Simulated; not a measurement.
**RaF₂: a line through an energy map**

One line of a two-coordinate grid on RaF₂ (Fm-3m, No. 225; 6 atoms in the cell): amplitude of mode 4 (49 cm⁻¹) is varied, at amplitude of mode 5 (49 cm⁻¹) = −0.130 Å.

Program: an electronic-structure code. Level of theory: DFT PBE, scalar-relativistic, plane waves, PAW. These are calculated values, not measurements.

## (1) The structure to begin with

The structure is cubic, space group Fm-3m (No. 225). The conventional cell has a = 6.442 Å, b = 6.442 Å, c = 6.442 Å, α = 90.00°, β = 90.00°, γ = 90.00°. Around Ra (site symmetry m-3m) lie 8 F at 2.79 Å. F (site symmetry -43m) is surrounded by 4 Ra at 2.79 Å.

As a file:

```xyz
3
Lattice="0.0000 3.2211 3.2211 3.2211 0.0000 3.2211 3.2211 3.2211 0.0000" Properties=species:S:1:pos:R:3 pbc="T T T"
Ra    0.0000    0.0000    0.0000
F     1.6106    1.6106    1.6106
F     4.8317    4.8317    4.8317
```

This cell was relaxed beforehand with the same method: volume 22.28 Å³/atom, gap on the mesh 5.97 eV.

## (2) The scan

The energy is mapped over two normal modes frozen in (zone-centre modes of the cell shown, which folds in the wave vector (0, 0, 1/2) of the primitive cell).

- amplitude of mode 4 (49 cm⁻¹), largest displacement: 11 values from −0.325 to 0.325 Å
- amplitude of mode 5 (49 cm⁻¹), largest displacement: 11 values from −0.325 to 0.325 Å

Nothing else is relaxed (the cell and all other modes fixed). Energies count from the relaxed high-symmetry cell. Points are written as (first, second).

The modes come from a phonon run on the reference cell, made beforehand.

The patterns, per unit of each coordinate (Å):

```csv
atom,x1,y1,z1,x2,y2,z2
Ra1,0.778,-0.604,0.174,0.248,0.550,0.798
Ra2,-0.778,0.604,-0.174,-0.248,-0.550,-0.798
F3,0.448,-0.347,0.100,0.143,0.316,0.459
F4,-0.448,0.347,-0.100,-0.143,-0.316,-0.459
F5,-0.448,0.347,-0.100,-0.143,-0.316,-0.459
F6,0.448,-0.347,0.100,0.143,0.316,0.459
```

## (3) Point (−0.325 Å, −0.130 Å)

Contents of input.yaml:

```yaml
crystal:
  lattice:
    - [0.0, -3.2211402822, -3.2211402822]
    - [-3.2211402822, 0.0, -3.2211402822]
    - [3.2211402822, 3.2211402822, -6.4422805645]
  atoms:
    - { symbol: Ra, position: [0.4613013992, 0.5884955887, 0.5] }
    - { symbol: Ra, position: [0.0386986008, -0.0884955887, 0.0] }
    - { symbol: F, position: [0.1027350315, 0.175915316, 0.625] }
    - { symbol: F, position: [0.6472649685, 0.574084684, 0.125] }
    - { symbol: F, position: [0.3972649685, 0.324084684, 0.875] }
    - { symbol: F, position: [0.8527350315, 0.925915316, 0.375] }
basis:
  ecutwfc: 600
  ecutrho_ratio: 5
kpoints:
  mp_grid: { grid: [6, 6, 6] }
hamiltonian:
  xc: pbe
scf:
  occupations: { method: gaussian, width: 0.05 }
output:
  forces: true
  stress: true
  eigenvalues: true
```

Launch:

```sh
dft run input.yaml --threads 4 --pin off --max-ram 10240MiB --backend cpu --events-out ev --progress --plain --runs-dir out
```

Output (excerpt; [...] marks lines left out):

```text
Warning: RAYON_NUM_THREADS=4 ignored (pool sized by the plan → 4); use --threads N
[...]
Pseudopotentials: kind: paw
Pseudopotential: Ra, paw, valence charge 20, recommended cutoff 540 eV (normal), Ra.paw
Pseudopotential: F, paw, valence charge 7, recommended cutoff 420 eV (normal), F.paw
Functional definition: PBE
[...]
Crystal: 6 atoms, lattice volume = 133.687 Å³
Basis set: ecut = 600 eV, 4481 PW (Γ), exchange–correlation on 90×90×144 points (8 copies of the dense FFT grid, shifted against one another)
Bands: 41, of which v1, the nominal top of the filled ones, is band 34 counted from 1 (33 counted from 0)
Symmetry: 2 space group operations
Space group: P-1 (ITA 2), of the structure as read, at distance tolerance 5.1e-5 Å
k-points: 112 of 216
[...]
SCF iter   1: F=—  HF=-33977.059484 eV  |F-HF|=—  |Δ(HF+E_count)|=         —  Δρ=2.20e-1  dr2=6.25e1  ethr=3.10e-3  ⟨swp⟩=15.9  Hψ=29849  notcnv=0  defer=5
[...]
SCF iter  11: F=-33961.193784 eV  HF=-33961.193784 eV  |F-HF|=3.30e-9  |Δ(HF+E_count)|=   4.25e-8  Δρ=1.66e-6  dr2=3.06e-9  ethr=1.47e-10  ⟨swp⟩=6.0  Hψ=17439  notcnv=0
[...]
SCF converged after 11 iterations
Free energy (F): -33961.193784 eV
[...]
E sigma→0 (E₀):  -33961.193784 eV
Fermi energy:    7.405881 eV
[...]
--- Forces (eV/Å), atoms counted from 1 ---
  atom   1  Ra     0.55581454    -0.26820761     0.33992495
  atom   2  Ra    -0.55581454     0.26820761    -0.33992495
  atom   3  F     -0.02550137     0.06633047    -0.04204678
  atom   4  F     -0.09775713     0.08147162    -0.06461296
  atom   5  F      0.02550137    -0.06633047     0.04204678
  atom   6  F      0.09775713    -0.08147162     0.06461296
[...]
--- Stress (GPa, compression-positive) ---
       -0.347672      -0.041664       0.071702
       -0.041664       0.249185      -0.145321
        0.071702      -0.145321       0.142174
  P = ⅓ Tr σ = 0.0146 GPa (0.146 kbar)
--- Band table (eV; the first three rows and the last of 112) ---
[...]
```

Run time: 12 s. Hardware: 4 threads of Intel Xeon 6975P-C (Granite Rapids), shared host; peak memory 1.3 GiB.

Energy on the map's scale: 262 meV.

## (4) Grid point (−0.260 Å, −0.130 Å)

Contents of input.yaml:

```yaml
crystal:
  lattice:
    - [0.0, -3.2211402822, -3.2211402822]
    - [-3.2211402822, 0.0, -3.2211402822]
    - [3.2211402822, 3.2211402822, -6.4422805645]
  atoms:
    - { symbol: Ra, position: [0.4734800032, 0.5727958212, 0.5] }
    - { symbol: Ra, position: [0.0265199968, -0.0727958212, 0.0] }
    - { symbol: F, position: [0.1097419059, 0.166882565, 0.625] }
    - { symbol: F, position: [0.6402580941, 0.583117435, 0.125] }
    - { symbol: F, position: [0.3902580941, 0.333117435, 0.875] }
    - { symbol: F, position: [0.8597419059, 0.916882565, 0.375] }
basis:
  ecutwfc: 600
  ecutrho_ratio: 5
kpoints:
  mp_grid: { grid: [6, 6, 6] }
hamiltonian:
  xc: pbe
scf:
  occupations: { method: gaussian, width: 0.05 }
output:
  forces: true
  stress: true
  eigenvalues: true
  write_density: true
  write_potential: true
  elf: true
  volumetric_format: npy
```

Launch:

```sh
dft run input.yaml --threads 4 --pin off --max-ram 10240MiB --backend cpu --events-out ev --progress --plain --runs-dir out
```

Output (excerpt; [...] marks lines left out):

```text
Warning: RAYON_NUM_THREADS=4 ignored (pool sized by the plan → 4); use --threads N
[...]
[... 4 set-up lines as earlier in the session ...]
[...]
Crystal: 6 atoms, lattice volume = 133.687 Å³
Basis set: ecut = 600 eV, 4481 PW (Γ), exchange–correlation on 90×90×144 points (8 copies of the dense FFT grid, shifted against one another)
Bands: 41, of which v1, the nominal top of the filled ones, is band 34 counted from 1 (33 counted from 0)
[... 2 set-up lines as earlier in the session ...]
k-points: 112 of 216
[...]
SCF iter   1: F=—  HF=-33977.063806 eV  |F-HF|=—  |Δ(HF+E_count)|=         —  Δρ=2.19e-1  dr2=6.18e1  ethr=3.10e-3  ⟨swp⟩=15.5  Hψ=29475  notcnv=0  defer=4
[...]
SCF iter  11: F=-33961.275008 eV  HF=-33961.275008 eV  |F-HF|=1.67e-9  |Δ(HF+E_count)|=   4.61e-8  Δρ=2.10e-6  dr2=4.63e-9  ethr=1.47e-10  ⟨swp⟩=20.9  Hψ=45478  notcnv=0
[...]
SCF converged after 11 iterations
Free energy (F): -33961.275008 eV
[...]
E sigma→0 (E₀):  -33961.275008 eV
Fermi energy:    7.394108 eV
[...]
--- Forces (eV/Å), atoms counted from 1 ---
  atom   1  Ra     0.46334007    -0.18157273     0.30971575
  atom   2  Ra    -0.46334007     0.18157273    -0.30971575
  atom   3  F     -0.01095756     0.05370432    -0.01664972
  atom   4  F     -0.06627386     0.06597498    -0.04220558
  atom   5  F      0.01095756    -0.05370432     0.01664972
  atom   6  F      0.06627386    -0.06597498     0.04220558
[...]
--- Stress (GPa, compression-positive) ---
       -0.250860      -0.027165       0.075311
       -0.027165       0.207107      -0.088316
        0.075311      -0.088316       0.051046
  P = ⅓ Tr σ = 0.0024 GPa (0.024 kbar)
--- Band table (eV; the first three rows and the last of 112) ---
[...]
```

It took 14 s on 4 threads of Intel Xeon 6975P-C (Granite Rapids), shared host; peak memory 1.3 GiB.

Density in the ac plane at y = 0.573 (fractional), which holds Ra and F.

Ten even steps from ' ' (-0.10 e/Å³) to '@' (22.22 e/Å³):
```
                            
                            
                            
                            
                            
                            
                            
                            
          ::====..          
          --++@@--..        
          ..====--..        
                            
                            
                            
                            
                ....        
                --==::      
                ::==--      
                            
                            
```
Columns run along a and rows up along c, over one cell in 14 and 20 even steps from the bottom left corner. Atoms in the plane (fractional): Ra at (0.47, 0.50), F at (0.64, 0.13).

ELF in the same plane.

Ten even steps from ' ' (0.00) to '@' (0.81):
```
    ......        ..::::    
  ..::----::..              
  ..--++**++--..            
  ..--==++++==::            
      ........              
        ........            
    ::**%%%%%%%%##--        
    ==%%@@%%##%%@@%%--      
    ==%%%%==  ..**%%##..    
    ::%%%%--    ..##%%--    
      ++%%##::  ::##%%++    
....  ..**@@%%%%%%%%%%==    
....    ..==##%%%%%%**::    
                ..          
            ::==++==--..    
          ::**@@@@@@@@**::  
  ::--..  ..##@@%%##@@@@++  
..==**++..  --@@@@##%%@@**..
..--++++--..  ++@@@@@@@@++..
  ..::::::..    --**##**--  
```
Columns run along a and rows up along c, over one cell in 14 and 20 even steps from the bottom left corner. Atoms in the plane (fractional): Ra at (0.47, 0.50), F at (0.64, 0.13).

Both are smooth PAW fields of the valence electrons: close to the nuclei they are not physical.

The highest ELF values outside the cores: 0.82 in the shell around F, 0.6 Å from F; 0.77 beside Ra, off the lines to its neighbours, 1.1 Å from Ra.

Energy on the map's scale: 180 meV.

## (5) Point (−0.195 Å, −0.130 Å)

Contents of input.yaml:

```yaml
crystal:
  lattice:
    - [0.0, -3.2211402822, -3.2211402822]
    - [-3.2211402822, 0.0, -3.2211402822]
    - [3.2211402822, 3.2211402822, -6.4422805645]
  atoms:
    - { symbol: Ra, position: [0.4856586072, 0.5570960537, 0.5] }
    - { symbol: Ra, position: [0.0143413928, -0.0570960537, 0.0] }
    - { symbol: F, position: [0.1167487803, 0.1578498139, 0.625] }
    - { symbol: F, position: [0.6332512197, 0.5921501861, 0.125] }
    - { symbol: F, position: [0.3832512197, 0.3421501861, 0.875] }
    - { symbol: F, position: [0.8667487803, 0.9078498139, 0.375] }
basis:
  ecutwfc: 600
  ecutrho_ratio: 5
kpoints:
  mp_grid: { grid: [6, 6, 6] }
hamiltonian:
  xc: pbe
scf:
  occupations: { method: gaussian, width: 0.05 }
output:
  forces: true
  stress: true
  eigenvalues: true
```

Launch:

```sh
dft run input.yaml --threads 4 --pin off --max-ram 10240MiB --backend cpu --events-out ev --progress --plain --runs-dir out
```

Output (excerpt; [...] marks lines left out):

```text
Warning: RAYON_NUM_THREADS=4 ignored (pool sized by the plan → 4); use --threads N
[...]
[... 4 set-up lines as earlier in the session ...]
[...]
Crystal: 6 atoms, lattice volume = 133.687 Å³
Basis set: ecut = 600 eV, 4481 PW (Γ), exchange–correlation on 90×90×144 points (8 copies of the dense FFT grid, shifted against one another)
Bands: 41, of which v1, the nominal top of the filled ones, is band 34 counted from 1 (33 counted from 0)
[... 2 set-up lines as earlier in the session ...]
k-points: 112 of 216
[...]
SCF iter   1: F=—  HF=-33977.065890 eV  |F-HF|=—  |Δ(HF+E_count)|=         —  Δρ=2.19e-1  dr2=6.13e1  ethr=3.10e-3  ⟨swp⟩=15.4  Hψ=29428  notcnv=0  defer=4
[...]
SCF iter  10: F=-33961.338232 eV  HF=-33961.338232 eV  |F-HF|=2.47e-8  |Δ(HF+E_count)|=   2.12e-6  Δρ=9.13e-6  dr2=7.70e-8  ethr=1.47e-10  ⟨swp⟩=13.3  Hψ=31341  notcnv=0
[...]
SCF converged after 10 iterations
Free energy (F): -33961.338232 eV
[...]
E sigma→0 (E₀):  -33961.338232 eV
Fermi energy:    7.386082 eV
[...]
--- Forces (eV/Å), atoms counted from 1 ---
  atom   1  Ra     0.36759660    -0.09698813     0.28170284
  atom   2  Ra    -0.36759660     0.09698813    -0.28170284
  atom   3  F     -0.00000675     0.04160978     0.00244503
  atom   4  F     -0.04039376     0.04900934    -0.02388746
  atom   5  F      0.00000675    -0.04160978    -0.00244503
  atom   6  F      0.04039376    -0.04900934     0.02388746
[...]
--- Stress (GPa, compression-positive) ---
       -0.153469      -0.008392       0.066631
       -0.008392       0.163481      -0.045907
        0.066631      -0.045907      -0.011501
  P = ⅓ Tr σ = -0.0005 GPa (-0.005 kbar)
--- Band table (eV; the first three rows and the last of 112) ---
[...]
```

Wall time 11 s (4 threads of Intel Xeon 6975P-C (Granite Rapids), shared host); peak memory 1.3 GiB.

Energy on the map's scale: 117 meV.

## (6) The run at (−0.065 Å, −0.130 Å)

Contents of input.yaml:

```yaml
crystal:
  lattice:
    - [0.0, -3.2211402822, -3.2211402822]
    - [-3.2211402822, 0.0, -3.2211402822]
    - [3.2211402822, 3.2211402822, -6.4422805645]
  atoms:
    - { symbol: Ra, position: [0.5100158153, 0.5256965188, 0.5] }
    - { symbol: Ra, position: [-0.0100158153, -0.0256965188, 0.0] }
    - { symbol: F, position: [0.130762529, 0.1397843118, 0.625] }
    - { symbol: F, position: [0.619237471, 0.6102156882, 0.125] }
    - { symbol: F, position: [0.369237471, 0.3602156882, 0.875] }
    - { symbol: F, position: [0.880762529, 0.8897843118, 0.375] }
basis:
  ecutwfc: 600
  ecutrho_ratio: 5
kpoints:
  mp_grid: { grid: [6, 6, 6] }
hamiltonian:
  xc: pbe
scf:
  occupations: { method: gaussian, width: 0.05 }
output:
  forces: true
  stress: true
  eigenvalues: true
```

Launch:

```sh
dft run input.yaml --threads 4 --pin off --max-ram 10240MiB --backend cpu --events-out ev --progress --plain --runs-dir out
```

Output (excerpt; [...] marks lines left out):

```text
Warning: RAYON_NUM_THREADS=4 ignored (pool sized by the plan → 4); use --threads N
[...]
[... 4 set-up lines as earlier in the session ...]
[...]
Crystal: 6 atoms, lattice volume = 133.687 Å³
Basis set: ecut = 600 eV, 4481 PW (Γ), exchange–correlation on 90×90×144 points (8 copies of the dense FFT grid, shifted against one another)
Bands: 41, of which v1, the nominal top of the filled ones, is band 34 counted from 1 (33 counted from 0)
[... 2 set-up lines as earlier in the session ...]
k-points: 112 of 216
[...]
SCF iter   1: F=—  HF=-33977.066670 eV  |F-HF|=—  |Δ(HF+E_count)|=         —  Δρ=2.18e-1  dr2=6.06e1  ethr=3.10e-3  ⟨swp⟩=15.4  Hψ=29497  notcnv=0  defer=1
[...]
SCF iter  10: F=-33961.410432 eV  HF=-33961.410432 eV  |F-HF|=4.82e-8  |Δ(HF+E_count)|=   5.91e-7  Δρ=5.23e-6  dr2=1.93e-8  ethr=1.47e-10  ⟨swp⟩=13.0  Hψ=31391  notcnv=0
[...]
SCF converged after 10 iterations
Free energy (F): -33961.410432 eV
[...]
E sigma→0 (E₀):  -33961.410432 eV
Fermi energy:    7.377593 eV
[...]
--- Forces (eV/Å), atoms counted from 1 ---
  atom   1  Ra     0.16811891     0.06614586     0.23124200
  atom   2  Ra    -0.16811891    -0.06614586    -0.23124200
  atom   3  F      0.01349765     0.02046517     0.01967676
  atom   4  F     -0.00257388     0.01454347    -0.00401829
  atom   5  F     -0.01349765    -0.02046517    -0.01967676
  atom   6  F      0.00257388    -0.01454347     0.00401829
[...]
--- Stress (GPa, compression-positive) ---
        0.004795       0.016423       0.029386
        0.016423       0.065238       0.007779
        0.029386       0.007779      -0.059501
  P = ⅓ Tr σ = 0.0035 GPa (0.035 kbar)
--- Band table (eV; the first three rows and the last of 112) ---
[...]
```

Wall time 12 s (4 threads of Intel Xeon 6975P-C (Granite Rapids), shared host); peak memory 1.4 GiB.

On the map this point reads 45 meV.

## (7) Changing settings: xc_grid 4, preconditioner kerker

input.yaml: that of step 6 with these lines changed.

```diff
@@ -15,2 +15,3 @@
   ecutrho_ratio: 5
+  xc_grid: 4
 kpoints:
@@ -21,5 +22,6 @@
   occupations: { method: gaussian, width: 0.05 }
+  mixing: { preconditioner: kerker }
 output:
   forces: true
+  eigenvalues: true
   stress: true
-  eigenvalues: true
```

Launch:

```sh
dft run input.yaml --threads 4 --pin off --max-ram 10240MiB --backend cpu --events-out ev --progress --plain --runs-dir out
```

Output (excerpt; [...] marks lines left out):

```text
Warning: RAYON_NUM_THREADS=4 ignored (pool sized by the plan → 4); use --threads N
[...]
[... 4 set-up lines as earlier in the session ...]
[...]
Crystal: 6 atoms, lattice volume = 133.687 Å³
Basis set: ecut = 600 eV, 4481 PW (Γ), exchange–correlation on 180×180×288 points (64 copies of the dense FFT grid, shifted against one another)
Bands: 41, of which v1, the nominal top of the filled ones, is band 34 counted from 1 (33 counted from 0)
[... 2 set-up lines as earlier in the session ...]
k-points: 112 of 216
[...]
SCF iter   1: F=—  HF=-33977.066686 eV  |F-HF|=—  |Δ(HF+E_count)|=         —  Δρ=2.18e-1  dr2=6.06e1  ethr=3.10e-3  ⟨swp⟩=15.4  Hψ=29497  notcnv=0  defer=1
[...]
SCF iter  11: F=-33961.410469 eV  HF=-33961.410469 eV  |F-HF|=2.07e-8  |Δ(HF+E_count)|=   7.56e-7  Δρ=6.23e-6  dr2=4.45e-8  ethr=1.47e-10  ⟨swp⟩=12.1  Hψ=29180  notcnv=0
[...]
SCF converged after 11 iterations
Free energy (F): -33961.410469 eV
[...]
E sigma→0 (E₀):  -33961.410469 eV
Fermi energy:    7.377612 eV
[...]
--- Forces (eV/Å), atoms counted from 1 ---
  atom   1  Ra     0.16817618     0.06615316     0.23138337
  atom   2  Ra    -0.16817618    -0.06615316    -0.23138337
  atom   3  F      0.01350999     0.02047066     0.01969063
  atom   4  F     -0.00258865     0.01453478    -0.00402731
  atom   5  F     -0.01350999    -0.02047066    -0.01969063
  atom   6  F      0.00258865    -0.01453478     0.00402731
[...]
--- Stress (GPa, compression-positive) ---
        0.004969       0.016426       0.029364
        0.016426       0.065439       0.007758
        0.029364       0.007758      -0.059352
  P = ⅓ Tr σ = 0.0037 GPa (0.037 kbar)
--- Band table (eV; the first three rows and the last of 112) ---
[...]
```

Wall time 11 s (4 threads of Intel Xeon 6975P-C (Granite Rapids), shared host); peak memory 1.6 GiB.

```csv
run,ending,energy change,pressure (GPa),gap (eV),force (eV/Å),cycles,time
step 6,converged,0,0.0,5.93,0.29,10,12 s
variant,converged,0.0 meV/atom,0.0,5.93,0.29,11,11 s
```

Changing the numerical grids and mixing leaves the energy as it was (0.0 meV/atom).

## (8) Grid point (0.000 Å, −0.130 Å)

Contents of input.yaml:

```yaml
crystal:
  lattice:
    - [0.0, -3.2211402822, -3.2211402822]
    - [-3.2211402822, 0.0, -3.2211402822]
    - [3.2211402822, 3.2211402822, -6.4422805645]
  atoms:
    - { symbol: Ra, position: [0.5221944193, 0.5099967513, 0.5] }
    - { symbol: Ra, position: [-0.0221944193, -0.0099967513, 0.0] }
    - { symbol: F, position: [0.1377694034, 0.1307515607, 0.625] }
    - { symbol: F, position: [0.6122305966, 0.6192484393, 0.125] }
    - { symbol: F, position: [0.3622305966, 0.3692484393, 0.875] }
    - { symbol: F, position: [0.8877694034, 0.8807515607, 0.375] }
basis:
  ecutwfc: 600
  ecutrho_ratio: 5
kpoints:
  mp_grid: { grid: [6, 6, 6] }
hamiltonian:
  xc: pbe
scf:
  occupations: { method: gaussian, width: 0.05 }
output:
  forces: true
  stress: true
  eigenvalues: true
```

Launch:

```sh
dft run input.yaml --threads 4 --pin off --max-ram 10240MiB --backend cpu --events-out ev --progress --plain --runs-dir out
```

Output (excerpt; [...] marks lines left out):

```text
Warning: RAYON_NUM_THREADS=4 ignored (pool sized by the plan → 4); use --threads N
[...]
[... 4 set-up lines as earlier in the session ...]
[...]
Crystal: 6 atoms, lattice volume = 133.687 Å³
Basis set: ecut = 600 eV, 4481 PW (Γ), exchange–correlation on 90×90×144 points (8 copies of the dense FFT grid, shifted against one another)
Bands: 41, of which v1, the nominal top of the filled ones, is band 34 counted from 1 (33 counted from 0)
[... 2 set-up lines as earlier in the session ...]
k-points: 112 of 216
[...]
SCF iter   1: F=—  HF=-33977.066680 eV  |F-HF|=—  |Δ(HF+E_count)|=         —  Δρ=2.18e-1  dr2=6.06e1  ethr=3.10e-3  ⟨swp⟩=15.4  Hψ=29356  notcnv=0  defer=1
[...]
SCF iter  10: F=-33961.419448 eV  HF=-33961.419448 eV  |F-HF|=1.06e-8  |Δ(HF+E_count)|=   1.53e-7  Δρ=6.70e-6  dr2=3.38e-8  ethr=1.47e-10  ⟨swp⟩=13.1  Hψ=30786  notcnv=0
[...]
SCF converged after 10 iterations
Free energy (F): -33961.419448 eV
[...]
E sigma→0 (E₀):  -33961.419448 eV
Fermi energy:    7.376544 eV
[...]
--- Forces (eV/Å), atoms counted from 1 ---
  atom   1  Ra     0.06581282     0.14513369     0.20854747
  atom   2  Ra    -0.06581282    -0.14513369    -0.20854747
  atom   3  F      0.01663570     0.01211142     0.01716076
  atom   4  F      0.01063426    -0.00174768    -0.00402690
  atom   5  F     -0.01663570    -0.01211142    -0.01716076
  atom   6  F     -0.01063426     0.00174768     0.00402690
[...]
--- Stress (GPa, compression-positive) ---
        0.051973       0.013561       0.007938
        0.013561       0.009582       0.023221
        0.007938       0.023221      -0.047640
  P = ⅓ Tr σ = 0.0046 GPa (0.046 kbar)
--- Band table (eV; the first three rows and the last of 112) ---
[...]
```

It took 11 s on 4 threads of Intel Xeon 6975P-C (Granite Rapids), shared host; peak memory 1.3 GiB.

Energy on the map's scale: 36 meV.

## (9) The line in numbers

| amplitude of mode 4 (49 cm⁻¹), largest displacement (Å) | step | energy (meV) | slope (meV per Å) | pressure (GPa) | band gap on the k-mesh (eV) | largest force on an atom (eV/Å) |
| --- | --- | --- | --- | --- | --- | --- |
| −0.325 | 3 | 262 | −1387 | 0.015 | 5.774 | 0.70 |
| −0.260 | 4 | 180 | −1111 | 0.002 | 5.835 | 0.59 |
| −0.195 | 5 | 117 | −834 | 0.000 | 5.878 | 0.47 |
| −0.130 | – | 72 | −555 | 0.001 | 5.908 | 0.37 |
| −0.065 | 6 | 45 | −277 | 0.004 | 5.926 | 0.29 |
| 0.000 | 8 | 36 | 0 | 0.005 | 5.932 | 0.26 |
| 0.065 | – | 45 | 278 | 0.004 | 5.926 | 0.29 |
| 0.130 | – | 72 | 556 | 0.001 | 5.909 | 0.37 |
| 0.195 | – | 117 | 834 | 0.000 | 5.878 | 0.47 |
| 0.260 | – | 180 | 1111 | 0.002 | 5.834 | 0.59 |
| 0.325 | – | 262 | 1385 | 0.014 | 5.776 | 0.70 |

Energies count from the relaxed high-symmetry cell. Rows without a step come from runs not printed here or follow by symmetry. Slopes come from the forces and the stress, not from differences of energies.

```csv
run,outcome
"step 7, run with xc_grid 4, preconditioner kerker (against step 6)",0.0 meV/atom
```

Along the line the energy is lowest at 0.000 Å, 36 meV from the zero. A fit to energies and slopes at the lowest point and its two neighbours puts the minimum at 0.0000 Å, with a curvature of about 4300 meV per Å². The highest point, at −0.325 Å, lies 226 meV above the lowest. This is one cut through a surface in two coordinates; the map's lowest point lies off it. These runs have no spin-orbit coupling; with Ra it would split and shift bands.
